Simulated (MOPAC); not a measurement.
# Si3H7OF (SMILES F[SiH]([SiH3])O[SiH3]): PM3

Aim: the adiabatic ionisation energy of Si3H7OF at PM3, from 2 runs. 

The results are computed with MOPAC 23.2.5.

11 further runs of the same task are left out: 11 set aside as unsound or not needed.

## Step 1: The molecule

Si3H7OF: 12 atoms, total charge 0, spin state singlet. SMILES: `F[SiH]([SiH3])O[SiH3]`. All atoms were displaced at random from a relaxed shape. The run starts from this shape.

Bond lengths: F1–Si2 1.600 Å, Si2–Si3 2.371 Å, Si2–O4 1.619 Å, O4–Si5 1.656 Å, Si2–H6 1.492 Å, Si3–H7 1.477 Å, Si3–H8 1.478 Å, Si3–H9 1.482 Å, Si5–H10 1.472 Å, Si5–H11 1.485 Å, Si5–H12 1.483 Å. Some angles: F1–Si2–Si3 107.4°, F1–Si2–O4 110.4°, Si3–Si2–O4 110.9°, Si2–O4–Si5 147.3°, F1–Si2–H6 107.4°, Si3–Si2–H6 113.3°, O4–Si2–H6 107.5°, Si2–Si3–H7 109.4°, Si2–Si3–H8 110.2°, Si2–Si3–H9 110.5°.

## Step 2: A structure relaxation at PM3

Input file run.mop:

```
PM3 DISP GRADIENTS CYCLES=300 PRECISE GNORM=0.01 AUX(PRECISION=9) THREADS=1
FH7OSi3 optimise
F[SiH]([SiH3])O[SiH3]
F     -1.817100 1    -1.385640 1    -0.873187 1
Si    -1.306675 1    -0.105520 1    -0.060091 1
Si    -0.201552 1     1.318534 1    -1.599795 1
O     -0.305572 1    -0.554864 1     1.130911 1
Si     1.212585 1    -1.058156 1     1.560400 1
H     -2.500575 1     0.525561 1     0.573271 1
H      0.308118 1     2.508154 1    -0.887396 1
H     -1.142544 1     1.764425 1    -2.649249 1
H      0.926731 1     0.608625 1    -2.246294 1
H      1.445946 1    -0.597078 1     2.939100 1
H      2.215586 1    -0.486649 1     0.626525 1
H      1.250764 1    -2.539585 1     1.500509 1
```

Launch:

```
$ mopac run.mop
```

run.out:

```text
MOPAC v23.2.5
PM3 CALCULATION RESULTS

 *  PM3        - The PM3 Hamiltonian to be used
 *  PRECISE    - TIGHTER CRITERIA TO BE USED
 *  THREADS=1  - MULTI-THREADING NOT USED
 *  CYCLES=    - DO A MAXIMUM OF 300 STEPS
 *  GNORM      - EXIT WHEN GRADIENT NORM DROPS BELOW 0.010
 *  AUX        - OUTPUT AUXILIARY INFORMATION
 *  GRADIENTS  - ALL GRADIENTS TO BE PRINTED
 *  DISP       - PRINT DISPERSION AND HYDROGEN BOND ENERGIES
PM3 DISP GRADIENTS CYCLES=300 PRECISE GNORM=0.01 AUX(PRECISION=9) THREADS=1
 FH7OSi3 optimise
 F[SiH]([SiH3])O[SiH3]
   ATOM   CHEMICAL          X               Y               Z
  NUMBER   SYMBOL      (ANGSTROMS)     (ANGSTROMS)     (ANGSTROMS)

     1       F         -1.81710000  *  -1.38564000  *  -0.87318700  *
     2      Si         -1.30667500  *  -0.10552000  *  -0.06009100  *
     3      Si         -0.20155200  *   1.31853400  *  -1.59979500  *
     4       O         -0.30557200  *  -0.55486400  *   1.13091100  *
     5      Si          1.21258500  *  -1.05815600  *   1.56040000  *
     6       H         -2.50057500  *   0.52556100  *   0.57327100  *
     7       H          0.30811800  *   2.50815400  *  -0.88739600  *
     8       H         -1.14254400  *   1.76442500  *  -2.64924900  *
     9       H          0.92673100  *   0.60862500  *  -2.24629400  *
    10       H          1.44594600  *  -0.59707800  *   2.93910000  *
    11       H          2.21558600  *  -0.48664900  *   0.62652500  *
    12       H          1.25076400  *  -2.53958500  *   1.50050900  *

          CARTESIAN COORDINATES

    NO.       ATOM           X           Y           Z

     1         F         -1.8171     -1.3856     -0.8732
     2        Si         -1.3067     -0.1055     -0.0601
     3        Si         -0.2016      1.3185     -1.5998
     4         O         -0.3056     -0.5549      1.1309
     5        Si          1.2126     -1.0582      1.5604
     6         H         -2.5006      0.5256      0.5733
     7         H          0.3081      2.5082     -0.8874
     8         H         -1.1425      1.7644     -2.6492
     9         H          0.9267      0.6086     -2.2463
    10         H          1.4459     -0.5971      2.9391
    11         H          2.2156     -0.4866      0.6265
    12         H          1.2508     -2.5396      1.5005

           Empirical Formula: H7 O F Si3  =    12 atoms

      MOLECULAR POINT GROUP   :   C1

      RHF CALCULATION, NO. OF DOUBLY OCCUPIED LEVELS = 16

          Geometry optimization using EF

          DIAGONAL MATRIX USED AS START HESSIAN

 CYCLE:     1 TIME:   0.004 TIME LEFT:  2.00D  GRAD.:    41.313 HEAT: -164.4717
 CYCLE:     2 TIME:   0.008 TIME LEFT:  2.00D  GRAD.:    68.063 HEAT: -165.2036
 CYCLE:     3 TIME:   0.000 TIME LEFT:  2.00D  GRAD.:    33.756 HEAT: -166.4881
 CYCLE:     4 TIME:   0.004 TIME LEFT:  2.00D  GRAD.:    48.031 HEAT: -166.7947
 CYCLE:     5 TIME:   0.004 TIME LEFT:  2.00D  GRAD.:    26.659 HEAT: -167.5473
 CYCLE:     6 TIME:   0.000 TIME LEFT:  2.00D  GRAD.:    21.864 HEAT: -167.9591
 CYCLE:     7 TIME:   0.004 TIME LEFT:  2.00D  GRAD.:    10.707 HEAT: -168.3873
 CYCLE:     8 TIME:   0.004 TIME LEFT:  2.00D  GRAD.:    12.358 HEAT: -168.7124
 CYCLE:     9 TIME:   0.000 TIME LEFT:  2.00D  GRAD.:    10.270 HEAT: -168.8477
 CYCLE:    10 TIME:   0.004 TIME LEFT:  2.00D  GRAD.:     7.610 HEAT: -168.9716
 CYCLE:    11 TIME:   0.004 TIME LEFT:  2.00D  GRAD.:     7.423 HEAT: -169.1613
 CYCLE:    12 TIME:   0.004 TIME LEFT:  2.00D  GRAD.:     7.086 HEAT: -169.2524
 CYCLE:    13 TIME:   0.000 TIME LEFT:  2.00D  GRAD.:     6.857 HEAT: -169.4117
 CYCLE:    14 TIME:   0.004 TIME LEFT:  2.00D  GRAD.:     6.895 HEAT: -169.5454
 CYCLE:    15 TIME:   0.004 TIME LEFT:  2.00D  GRAD.:     5.179 HEAT: -169.6571
 CYCLE:    16 TIME:   0.000 TIME LEFT:  2.00D  GRAD.:     3.863 HEAT: -169.7153
 CYCLE:    17 TIME:   0.004 TIME LEFT:  2.00D  GRAD.:     3.898 HEAT: -169.7614
 CYCLE:    18 TIME:   0.004 TIME LEFT:  2.00D  GRAD.:     4.270 HEAT: -169.8102
 CYCLE:    19 TIME:   0.000 TIME LEFT:  2.00D  GRAD.:     3.827 HEAT: -169.8497
 CYCLE:    20 TIME:   0.004 TIME LEFT:  2.00D  GRAD.:     2.968 HEAT: -169.8791
 CYCLE:    21 TIME:   0.004 TIME LEFT:  2.00D  GRAD.:     2.732 HEAT: -169.8937
 CYCLE:    22 TIME:   0.000 TIME LEFT:  2.00D  GRAD.:     3.789 HEAT: -169.9344
 CYCLE:    23 TIME:   0.004 TIME LEFT:  2.00D  GRAD.:     2.611 HEAT: -169.9486
 CYCLE:    24 TIME:   0.004 TIME LEFT:  2.00D  GRAD.:     3.717 HEAT: -169.9809
 CYCLE:    25 TIME:   0.000 TIME LEFT:  2.00D  GRAD.:     3.383 HEAT: -169.9966
 CYCLE:    26 TIME:   0.004 TIME LEFT:  2.00D  GRAD.:     4.007 HEAT: -170.0543
 CYCLE:    27 TIME:   0.004 TIME LEFT:  2.00D  GRAD.:     2.942 HEAT: -170.0748
 CYCLE:    28 TIME:   0.004 TIME LEFT:  2.00D  GRAD.:     2.998 HEAT: -170.1127
 CYCLE:    29 TIME:   0.000 TIME LEFT:  2.00D  GRAD.:     2.301 HEAT: -170.1301
 CYCLE:    30 TIME:   0.004 TIME LEFT:  2.00D  GRAD.:     2.533 HEAT: -170.1500
 CYCLE:    31 TIME:   0.004 TIME LEFT:  2.00D  GRAD.:     1.491 HEAT: -170.1587
 CYCLE:    32 TIME:   0.000 TIME LEFT:  2.00D  GRAD.:     1.292 HEAT: -170.1634
 CYCLE:    33 TIME:   0.004 TIME LEFT:  2.00D  GRAD.:     2.078 HEAT: -170.1792
 CYCLE:    34 TIME:   0.004 TIME LEFT:  2.00D  GRAD.:     1.895 HEAT: -170.1859
 CYCLE:    35 TIME:   0.000 TIME LEFT:  2.00D  GRAD.:     2.419 HEAT: -170.2006
 CYCLE:    36 TIME:   0.004 TIME LEFT:  2.00D  GRAD.:     2.018 HEAT: -170.2077
 CYCLE:    37 TIME:   0.004 TIME LEFT:  2.00D  GRAD.:     2.619 HEAT: -170.2373
 CYCLE:    38 TIME:   0.000 TIME LEFT:  2.00D  GRAD.:     2.332 HEAT: -170.2474
 CYCLE:    39 TIME:   0.004 TIME LEFT:  2.00D  GRAD.:     3.720 HEAT: -170.2693
 CYCLE:    40 TIME:   0.004 TIME LEFT:  2.00D  GRAD.:     3.002 HEAT: -170.2898
 CYCLE:    41 TIME:   0.000 TIME LEFT:  2.00D  GRAD.:     2.613 HEAT: -170.3150
 CYCLE:    42 TIME:   0.004 TIME LEFT:  2.00D  GRAD.:     3.710 HEAT: -170.3804
 CYCLE:    43 TIME:   0.004 TIME LEFT:  2.00D  GRAD.:     2.514 HEAT: -170.3946
 CYCLE:    44 TIME:   0.004 TIME LEFT:  2.00D  GRAD.:     2.101 HEAT: -170.4078
 CYCLE:    45 TIME:   0.000 TIME LEFT:  2.00D  GRAD.:     2.248 HEAT: -170.4274
 CYCLE:    46 TIME:   0.004 TIME LEFT:  2.00D  GRAD.:     2.745 HEAT: -170.4482
 CYCLE:    47 TIME:   0.004 TIME LEFT:  2.00D  GRAD.:     2.709 HEAT: -170.4684
 CYCLE:    48 TIME:   0.004 TIME LEFT:  2.00D  GRAD.:     2.798 HEAT: -170.4914
 CYCLE:    49 TIME:   0.000 TIME LEFT:  2.00D  GRAD.:     2.447 HEAT: -170.5089
 CYCLE:    50 TIME:   0.004 TIME LEFT:  2.00D  GRAD.:     2.366 HEAT: -170.5381
 CYCLE:    51 TIME:   0.004 TIME LEFT:  2.00D  GRAD.:     2.500 HEAT: -170.5576
 CYCLE:    52 TIME:   0.004 TIME LEFT:  2.00D  GRAD.:     1.935 HEAT: -170.5702
 CYCLE:    53 TIME:   0.000 TIME LEFT:  2.00D  GRAD.:     1.510 HEAT: -170.5773
 CYCLE:    54 TIME:   0.004 TIME LEFT:  2.00D  GRAD.:     1.506 HEAT: -170.5837
 CYCLE:    55 TIME:   0.004 TIME LEFT:  2.00D  GRAD.:     1.368 HEAT: -170.5895
 CYCLE:    56 TIME:   0.000 TIME LEFT:  2.00D  GRAD.:     0.967 HEAT: -170.5931
 CYCLE:    57 TIME:   0.004 TIME LEFT:  2.00D  GRAD.:     0.665 HEAT: -170.5953
 CYCLE:    58 TIME:   0.004 TIME LEFT:  2.00D  GRAD.:     0.576 HEAT: -170.5965
 CYCLE:    59 TIME:   0.000 TIME LEFT:  2.00D  GRAD.:     0.482 HEAT: -170.5972
 CYCLE:    60 TIME:   0.004 TIME LEFT:  2.00D  GRAD.:     0.430 HEAT: -170.5978
 CYCLE:    61 TIME:   0.004 TIME LEFT:  2.00D  GRAD.:     0.490 HEAT: -170.5984
 CYCLE:    62 TIME:   0.000 TIME LEFT:  2.00D  GRAD.:     0.628 HEAT: -170.5993
 CYCLE:    63 TIME:   0.004 TIME LEFT:  2.00D  GRAD.:     0.796 HEAT: -170.6008
 CYCLE:    64 TIME:   0.004 TIME LEFT:  2.00D  GRAD.:     1.109 HEAT: -170.6039
 CYCLE:    65 TIME:   0.004 TIME LEFT:  2.00D  GRAD.:     1.238 HEAT: -170.6072
 CYCLE:    66 TIME:   0.000 TIME LEFT:  2.00D  GRAD.:     2.365 HEAT: -170.6153
 CYCLE:    67 TIME:   0.004 TIME LEFT:  2.00D  GRAD.:     2.011 HEAT: -170.6202
 CYCLE:    68 TIME:   0.004 TIME LEFT:  2.00D  GRAD.:     1.346 HEAT: -170.6278
 CYCLE:    69 TIME:   0.000 TIME LEFT:  2.00D  GRAD.:     0.561 HEAT: -170.6304
 CYCLE:    70 TIME:   0.004 TIME LEFT:  2.00D  GRAD.:     0.411 HEAT: -170.6310
 CYCLE:    71 TIME:   0.004 TIME LEFT:  2.00D  GRAD.:     0.368 HEAT: -170.6313
 CYCLE:    72 TIME:   0.004 TIME LEFT:  2.00D  GRAD.:     0.202 HEAT: -170.6315
 CYCLE:    73 TIME:   0.000 TIME LEFT:  2.00D  GRAD.:     0.143 HEAT: -170.6315
 CYCLE:    74 TIME:   0.004 TIME LEFT:  2.00D  GRAD.:     0.135 HEAT: -170.6316
 CYCLE:    75 TIME:   0.004 TIME LEFT:  2.00D  GRAD.:     0.096 HEAT: -170.6317
 CYCLE:    76 TIME:   0.000 TIME LEFT:  2.00D  GRAD.:     0.079 HEAT: -170.6317
 CYCLE:    77 TIME:   0.004 TIME LEFT:  2.00D  GRAD.:     0.082 HEAT: -170.6317
 CYCLE:    78 TIME:   0.000 TIME LEFT:  2.00D  GRAD.:     0.080 HEAT: -170.6317
 CYCLE:    79 TIME:   0.004 TIME LEFT:  2.00D  GRAD.:     0.088 HEAT: -170.6317
 CYCLE:    80 TIME:   0.004 TIME LEFT:  2.00D  GRAD.:     0.069 HEAT: -170.6318
 CYCLE:    81 TIME:   0.000 TIME LEFT:  2.00D  GRAD.:     0.084 HEAT: -170.6318
 CYCLE:    82 TIME:   0.004 TIME LEFT:  2.00D  GRAD.:     0.106 HEAT: -170.6318
 CYCLE:    83 TIME:   0.000 TIME LEFT:  2.00D  GRAD.:     0.174 HEAT: -170.6319
 CYCLE:    84 TIME:   0.004 TIME LEFT:  2.00D  GRAD.:     0.320 HEAT: -170.6319
 CYCLE:    85 TIME:   0.004 TIME LEFT:  2.00D  GRAD.:     0.160 HEAT: -170.6322
 CYCLE:    86 TIME:   0.000 TIME LEFT:  2.00D  GRAD.:     0.114 HEAT: -170.6325
 CYCLE:    87 TIME:   0.004 TIME LEFT:  2.00D  GRAD.:     1.522 HEAT: -170.6256
 CYCLE:    88 TIME:   0.004 TIME LEFT:  2.00D  GRAD.:     0.136 HEAT: -170.6328
 CYCLE:    89 TIME:   0.004 TIME LEFT:  2.00D  GRAD.:     0.083 HEAT: -170.6329
 CYCLE:    90 TIME:   0.004 TIME LEFT:  2.00D  GRAD.:     0.121 HEAT: -170.6331
 CYCLE:    91 TIME:   0.000 TIME LEFT:  2.00D  GRAD.:     0.103 HEAT: -170.6331
 CYCLE:    92 TIME:   0.004 TIME LEFT:  2.00D  GRAD.:     0.055 HEAT: -170.6332
 CYCLE:    93 TIME:   0.004 TIME LEFT:  2.00D  GRAD.:     0.049 HEAT: -170.6332
 CYCLE:    94 TIME:   0.004 TIME LEFT:  2.00D  GRAD.:     0.551 HEAT: -170.6314
 CYCLE:    95 TIME:   0.004 TIME LEFT:  2.00D  GRAD.:     0.045 HEAT: -170.6332
 CYCLE:    96 TIME:   0.000 TIME LEFT:  2.00D  GRAD.:     0.019 HEAT: -170.6332
 CYCLE:    97 TIME:   0.004 TIME LEFT:  2.00D  GRAD.:     0.008 HEAT: -170.6332

     GRADIENT =  0.00759 IS LESS THAN CUTOFF =  0.01000

 -------------------------------------------------------------------------------
 PM3 DISP GRADIENTS CYCLES=300 PRECISE GNORM=0.01 AUX(PRECISION=9) THREADS=1
 FH7OSi3 optimise
 F[SiH]([SiH3])O[SiH3]

     GEOMETRY OPTIMISED USING EIGENVECTOR FOLLOWING (EF).
     SCF FIELD WAS ACHIEVED

                              PM3 CALCULATION

          FINAL HEAT OF FORMATION =       -170.63320 KCAL/MOL =    -713.92932 KJ/MOL

          TOTAL ENERGY            =     -24500.78726 KCAL/MOL = ELECTRONIC ENERGY + CORE-CORE REPULSION
          ENERGY OF ATOMS         =      24330.15406 KCAL/MOL
                              SUM =       -170.63320 KCAL/MOL
          DISPERSION ENERGY       =          0.00000 KCAL/MOL
                              SUM =       -170.63320 KCAL/MOL = FINAL HEAT OF FORMATION

          TOTAL ENERGY            =      -1062.45469 EV
          ELECTRONIC ENERGY       =      -2980.42045 EV
          CORE-CORE REPULSION     =       1917.96576 EV
          COSMO AREA              =        162.17 SQUARE ANGSTROMS
          COSMO VOLUME            =        167.69 CUBIC ANGSTROMS

          GRADIENT NORM           =          0.00759          =       0.00219 PER ATOM
          IONIZATION POTENTIAL    =          8.887816 EV
          HOMO LUMO ENERGIES (EV) =         -8.888 -1.091
          NO. OF FILLED LEVELS    =         16
          MOLECULAR WEIGHT        =        126.3096         POINT GROUP:  C1

          MOLECULAR DIMENSIONS (Angstroms)

            Atom       Atom       Distance
            H    10    H     8     6.13354
            H     7    F     1     4.56539
            H     9    H     6     4.04241

          SCF CALCULATIONS        =        100

          WALL-CLOCK TIME         =      0.281 SECONDS
          COMPUTATION TIME        =      0.280 SECONDS

       FINAL  POINT  AND  DERIVATIVES

   PARAMETER     ATOM    TYPE            VALUE        GRADIENT
      1          1  F    CARTESIAN X    -1.874748      0.000199  KCAL/ANGSTROM
      2          1  F    CARTESIAN Y    -1.490988      0.000104  KCAL/ANGSTROM
      3          1  F    CARTESIAN Z    -0.768224      0.000074  KCAL/ANGSTROM
      4          2 Si    CARTESIAN X    -1.353856      0.000474  KCAL/ANGSTROM
      5          2 Si    CARTESIAN Y    -0.178755     -0.000307  KCAL/ANGSTROM
      6          2 Si    CARTESIAN Z    -0.015901      0.000211  KCAL/ANGSTROM
      7          3 Si    CARTESIAN X     0.022136      0.000481  KCAL/ANGSTROM
      8          3 Si    CARTESIAN Y     1.229674      0.000569  KCAL/ANGSTROM
      9          3 Si    CARTESIAN Z    -1.486279     -0.000789  KCAL/ANGSTROM
     10          4  O    CARTESIAN X    -0.555189     -0.000705  KCAL/ANGSTROM
     11          4  O    CARTESIAN Y    -0.729408      0.000383  KCAL/ANGSTROM
     12          4  O    CARTESIAN Z     1.341231     -0.000716  KCAL/ANGSTROM
     13          5 Si    CARTESIAN X     1.123137     -0.003272  KCAL/ANGSTROM
     14          5 Si    CARTESIAN Y    -0.850885     -0.000624  KCAL/ANGSTROM
     15          5 Si    CARTESIAN Z     1.325828      0.000801  KCAL/ANGSTROM
     16          6  H    CARTESIAN X    -2.528768     -0.000399  KCAL/ANGSTROM
     17          6  H    CARTESIAN Y     0.682862      0.000075  KCAL/ANGSTROM
     18          6  H    CARTESIAN Z     0.376502      0.000275  KCAL/ANGSTROM
     19          7  H    CARTESIAN X     0.676189     -0.000189  KCAL/ANGSTROM
     20          7  H    CARTESIAN Y     2.302892     -0.001238  KCAL/ANGSTROM
     21          7  H    CARTESIAN Z    -0.690069     -0.000406  KCAL/ANGSTROM
     22          8  H    CARTESIAN X    -0.894863      0.000829  KCAL/ANGSTROM
     23          8  H    CARTESIAN Y     1.877075     -0.000227  KCAL/ANGSTROM
     24          8  H    CARTESIAN Z    -2.464768      0.000837  KCAL/ANGSTROM
     25          9  H    CARTESIAN X     1.065011     -0.001154  KCAL/ANGSTROM
     26          9  H    CARTESIAN Y     0.495884      0.000900  KCAL/ANGSTROM
     27          9  H    CARTESIAN Z    -2.252905      0.000168  KCAL/ANGSTROM
     28         10  H    CARTESIAN X     1.671823      0.001280  KCAL/ANGSTROM
     29         10  H    CARTESIAN Y    -0.363241      0.001793  KCAL/ANGSTROM
     30         10  H    CARTESIAN Z     2.635572      0.002561  KCAL/ANGSTROM
     31         11  H    CARTESIAN X     1.732085      0.001496  KCAL/ANGSTROM
     32         11  H    CARTESIAN Y    -0.023325      0.001797  KCAL/ANGSTROM
     33         11  H    CARTESIAN Z     0.214628     -0.003060  KCAL/ANGSTROM
     34         12  H    CARTESIAN X     1.567804      0.000961  KCAL/ANGSTROM
     35         12  H    CARTESIAN Y    -2.274367     -0.003225  KCAL/ANGSTROM
     36         12  H    CARTESIAN Z     1.149595      0.000044  KCAL/ANGSTROM

   ATOM   CHEMICAL          X               Y               Z
  NUMBER   SYMBOL      (ANGSTROMS)     (ANGSTROMS)     (ANGSTROMS)

     1       F         -1.87474842  *  -1.49098751  *  -0.76822402  *
     2      Si         -1.35385649  *  -0.17875549  *  -0.01590056  *
     3      Si          0.02213565  *   1.22967425  *  -1.48627929  *
     4       O         -0.55518862  *  -0.72940778  *   1.34123145  *
     5      Si          1.12313695  *  -0.85088544  *   1.32582752  *
     6       H         -2.52876795  *   0.68286184  *   0.37650227  *
     7       H          0.67618887  *   2.30289176  *  -0.69006861  *
     8       H         -0.89486259  *   1.87707537  *  -2.46476791  *
     9       H          1.06501076  *   0.49588400  *  -2.25290486  *
    10       H          1.67182277  *  -0.36324107  *   2.63557205  *
    11       H          1.73208473  *  -0.02332496  *   0.21462792  *
    12       H          1.56780353  *  -2.27436662  *   1.14959463  *

                             CARTESIAN COORDINATES

   1    F       -1.874748417    -1.490987509    -0.768224017
   2   Si       -1.353856493    -0.178755485    -0.015900558
   3   Si        0.022135647     1.229674247    -1.486279292
   4    O       -0.555188615    -0.729407781     1.341231445
   5   Si        1.123136955    -0.850885438     1.325827518
   6    H       -2.528767949     0.682861843     0.376502266
   7    H        0.676188871     2.302891764    -0.690068610
   8    H       -0.894862595     1.877075367    -2.464767908
   9    H        1.065010764     0.495883995    -2.252904862
  10    H        1.671822767    -0.363241070     2.635572050
  11    H        1.732084728    -0.023324956     0.214627922
  12    H        1.567803526    -2.274366622     1.149594631

           Empirical Formula: H7 O F Si3  =    12 atoms

      MOLECULAR POINT GROUP   :   C1

                  EIGENVALUES
 -34.82012 -21.13915 -17.32665 -16.83575 -16.23047 -15.67292 -15.66662 -14.54138
 -13.56086 -13.18033 -12.40629 -11.64254 -11.10128 -10.18376 -10.00684  -8.88782
  -1.09052   0.76373   1.23138   1.35051   1.73150   2.01408   2.22312   2.41044
   2.44601   2.65112   2.93963

              NET ATOMIC CHARGES AND DIPOLE CONTRIBUTIONS

  ATOM NO.   TYPE          CHARGE      No. of ELECS.   s-Pop       p-Pop
    1          F          -0.284218        7.2842     1.60272     5.68150
    2         Si           0.770564        3.2294     0.95712     2.27231
    3         Si           0.276561        3.7234     1.01142     2.71202
    4          O          -0.546525        6.5465     1.75779     4.78873
    5         Si           0.649251        3.3507     0.92888     2.42186
    6          H          -0.124734        1.1247     1.12473
    7          H          -0.119283        1.1193     1.11928
    8          H          -0.135028        1.1350     1.13503
    9          H          -0.122031        1.1220     1.12203
   10          H          -0.125308        1.1253     1.12531
   11          H          -0.107089        1.1071     1.10709
   12          H          -0.132159        1.1322     1.13216
 DIPOLE           X         Y         Z       TOTAL
 POINT-CHG.     0.729     0.706     0.292     1.056
 HYBRID         0.123     0.194    -0.183     0.293
 SUM            0.852     0.900     0.109     1.244

          ATOMIC ORBITAL ELECTRON POPULATIONS

     Atom    s        px        py        pz
    1  F   1.60272   1.94376   1.82272   1.91502
    2 Si   0.95712   0.81372   0.77224   0.68635
    3 Si   1.01142   0.89760   0.91134   0.90308
    4  O   1.75779   1.36209   1.83703   1.58962
    5 Si   0.92888   0.67346   0.87235   0.87606
    6  H   1.12473
    7  H   1.11928
    8  H   1.13503
    9  H   1.12203
   10  H   1.12531
   11  H   1.10709
   12  H   1.13216

 *                    *
 * JOB ENDED NORMALLY *
 *                    *

 TOTAL JOB TIME:             0.29 SECONDS

 == MOPAC DONE ==
```

Wall time 0.3 s (1 thread of Arm Neoverse N1, shared host).

Steps, from the record of the run:

```tsv
step	energy from the first frame kept (eV)	largest force (eV/Å)
0	0.0000	1.0523
4	-0.1334	0.5561
8	-0.1898	0.3050
12	-0.2142	0.1497
16	-0.2294	0.0862
20	-0.2351	0.0532
24	-0.2396	0.0810
28	-0.2454	0.0459
32	-0.2475	0.0460
36	-0.2500	0.0465
40	-0.2534	0.0476
44	-0.2583	0.0476
48	-0.2618	0.0470
52	-0.2648	0.0281
56	-0.2655	0.0142
60	-0.2657	0.0094
64	-0.2661	0.0256
68	-0.2671	0.0102
72	-0.2671	0.0032
76	-0.2671	0.0016
80	-0.2671	0.0018
84	-0.2671	0.0037
88	-0.2672	0.0020
92	-0.2672	0.0012
96	-0.2672	0.0002
```

After the run. Bond lengths: F1–Si2 1.600 Å, Si2–Si3 2.457 Å, Si2–O4 1.668 Å, O4–Si5 1.683 Å, Si2–H6 1.509 Å, Si3–H7 1.488 Å, Si3–H8 1.489 Å, Si3–H9 1.488 Å, Si5–H10 1.501 Å, Si5–H11 1.513 Å, Si5–H12 1.502 Å. Some angles: F1–Si2–Si3 111.8°, F1–Si2–O4 105.5°, Si3–Si2–O4 114.1°, Si2–O4–Si5 119.6°, F1–Si2–H6 109.7°, Si3–Si2–H6 105.3°, O4–Si2–H6 110.5°, Si2–Si3–H7 109.8°, Si2–Si3–H8 107.3°, Si2–Si3–H9 114.7°.

(Part 1 of 2 ends here.)
